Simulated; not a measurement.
**C2H4OSi (SMILES OC#C[SiH3]) at BLYP/cc-pVDZ**

Aim: the electronic atomisation energy of C2H4OSi at BLYP/cc-pVDZ, from 5 runs. 

The results are computed with an electronic-structure code.

73 further runs of the same task are left out: 73 set aside as unsound or not needed. Runs told in other sessions of the task aren't counted.

## 1. The molecule

The species is C2H4OSi (8 atoms), meant as a singlet with charge 0. As SMILES, `OC#C[SiH3]`. Geometry: relaxed at PBE0-D4/def2-TZVP.

Bond lengths: O1–C2 1.296 Å, C2–C3 1.208 Å, C3–Si4 1.808 Å, O1–H5 0.965 Å, Si4–H6 1.485 Å, Si4–H7 1.485 Å, Si4–H8 1.485 Å. Angles: O1–C2–C3 176.6°, C2–C3–Si4 179.5°, C2–O1–H5 110.6°, C3–Si4–H6 110.5°, C3–Si4–H7 109.4°, C3–Si4–H8 110.4°, H6–Si4–H7 108.9°, H6–Si4–H8 108.8°, H7–Si4–H8 108.9°.

## 2. A single-point energy at BLYP/cc-pVDZ

Input file molecule.yaml:

```yaml
crystal:
  periodic: [false, false, false]
  atoms:
    - {symbol: O, position_ang: [2.579200, 0.927900, 0.488100]}
    - {symbol: C, position_ang: [1.380900, 0.489600, 0.263100]}
    - {symbol: C, position_ang: [0.263000, 0.053700, 0.119800]}
    - {symbol: Si, position_ang: [-1.409600, -0.594800, -0.108400]}
    - {symbol: H, position_ang: [2.920800, 1.394400, -0.284700]}
    - {symbol: H, position_ang: [-2.349500, 0.046300, 0.846200]}
    - {symbol: H, position_ang: [-1.863400, -0.311200, -1.494000]}
    - {symbol: H, position_ang: [-1.429300, -2.063000, 0.114200]}
basis:
  gaussian: {orbitals: cc-pVDZ}
hamiltonian: {xc: {name: BLYP}}
accuracy: high
output: {orbitals: {seedname: orbitals}}
```

On the command line:

```sh
$ dft run molecule.yaml --threads 1 --pin off --max-ram 2610MiB --events-out events.jsonl --progress --plain --runs-dir runs
```

What it wrote:

```text
Warning: RAYON_NUM_THREADS=1 ignored (pool sized by the plan → 1); use --threads N
Functional definition: BLYP
  name "BLYP"
  parameter beta = 0.0042
  parameter a = 0.04918
  parameter b = 0.132
  parameter c = 0.2533
  parameter d = 0.349
  exchange = b88_x(beta = beta)
  correlation = lyp_c(a = a, b = b, c = c, d = d)
1782 factors; integrals over basis functions are off by at most 3.8e-9 eV
mean field evaluation 1: about -12052.7530 eV, gradient 5.5e1 eV
mean field evaluation 2: about -12042.4922 eV, gradient 7.9e1 eV
mean field evaluation 4: about -12060.0413 eV, gradient 5.9e0 eV
mean field evaluation 8: about -12060.1172 eV, gradient 1.1e-1 eV
mean field evaluation 16: about -12060.1172 eV, gradient 4.9e-6 eV
mean field -12060.11719667 eV, -443.2011323365 hartree, gradient 6.6e-8 eV, S^2 0.000000; 0 other end points of the search recorded, 0 dependent functions left out
reference -12060.11725190 eV, -443.2011343661 hartree; 19, 19 occupied and 61, 61 virtual orbitals, 1782 factors
Total energy: -12060.11725190 eV, -443.2011343661 hartree
```

Run time: 4.8 s. Hardware: 1 thread of Arm Neoverse V1, shared host; peak memory 0.2 GiB.

## 3. The C atom, same level

Input file run.yaml:

```yaml
crystal:
  periodic: [false, false, false]
  atoms:
    - {symbol: C, position_ang: [0.000000, 0.000000, 0.000000]}
basis:
  gaussian: {orbitals: cc-pVDZ}
total_charge: 0
magnetization: {spin_polarized: true, initial_magnetization: 2}
hamiltonian: {xc: {name: BLYP}}
accuracy: high
```

Run the same way, it converges to -37.83784 Eh (log not shown).

## 4. The H atom, same level

Input file run.yaml:

```yaml
crystal:
  periodic: [false, false, false]
  atoms:
    - {symbol: H, position_ang: [0.000000, 0.000000, 0.000000]}
basis:
  gaussian: {orbitals: cc-pVDZ}
total_charge: 0
hamiltonian: {xc: {name: BLYP}}
accuracy: high
magnetization: {spin_polarized: true, initial_magnetization: 1}
```

On the command line:

```sh
$ dft run run.yaml --threads 1 --pin off --max-ram 2610MiB --events-out events.jsonl --progress --plain --runs-dir runs
```

What it wrote:

```text
Warning: RAYON_NUM_THREADS=1 ignored (pool sized by the plan → 1); use --threads N
[... 9 set-up lines as earlier in the session ...]
15 factors; integrals over basis functions are off by at most 4.6e-8 eV
mean field evaluation 1: about -13.5051 eV, gradient 4.7e-1 eV
mean field evaluation 2: about -13.5079 eV, gradient 5.7e-2 eV
mean field evaluation 4: about -13.5078 eV, gradient 4.7e-5 eV
mean field evaluation 8: about -13.5078 eV, gradient 8.0e-9 eV
mean field -13.50779466 eV, -0.4964022977 hartree, gradient 8.0e-9 eV, S^2 0.750000; 0 other end points of the search recorded, 0 dependent functions left out
reference -13.50782071 eV, -0.4964032550 hartree; 1, 0 occupied and 4, 5 virtual orbitals, 15 factors
Total energy: -13.50782071 eV, -0.4964032550 hartree
```

Run time: 0.12 s. Hardware: 1 thread of Arm Neoverse V1, shared host.

## 5. The O atom, same level

Input file in.yaml:

```yaml
crystal:
  periodic: [false, false, false]
  atoms:
    - symbol: O
      position_ang: [0.000000, 0.000000, 0.000000]
basis:
  gaussian: {orbitals: cc-pVDZ}
magnetization: {spin_polarized: true, initial_magnetization: 2}
accuracy: high
hamiltonian: {xc: {name: BLYP}}
```

Run the same way, it converges to -75.05452 Eh (log not shown).

## 6. The Si atom

Input file molecule.yaml:

```yaml
crystal:
  periodic: [false, false, false]
  atoms:
    - {symbol: Si, position_ang: [0.000000, 0.000000, 0.000000]}
basis:
  gaussian: {orbitals: cc-pVDZ}
magnetization: {spin_polarized: true, initial_magnetization: 2}
hamiltonian: {xc: {name: BLYP}}
accuracy: high
```

Run the same way, it converges to -289.37230 Eh (log not shown).

## 7. Outcome

Level: BLYP/cc-pVDZ.

| quantity | value |
| --- | --- |
| molecule: total energy | -443.20113 Eh |
| molecule: HOMO energy | -5.61 eV |
| molecule: LUMO energy | -0.39 eV |
| molecule: HOMO–LUMO gap | 5.23 eV |
| C atom: total energy | -37.83784 Eh |
| C atom: ⟨S²⟩ | 2.002 |
| H atom: total energy | -0.49640 Eh |
| H atom: ⟨S²⟩ | 0.750 |
| O atom: total energy | -75.05452 Eh |
| O atom: ⟨S²⟩ | 2.002 |
| Si atom: total energy | -289.37230 Eh |
| Si atom: ⟨S²⟩ | 2.002 |
| electronic atomisation energy | 30.287 eV |

In words: Taking the molecule apart into free atoms costs 30.29 eV (698 kcal/mol), before zero-point energy and without spin-orbit coupling.
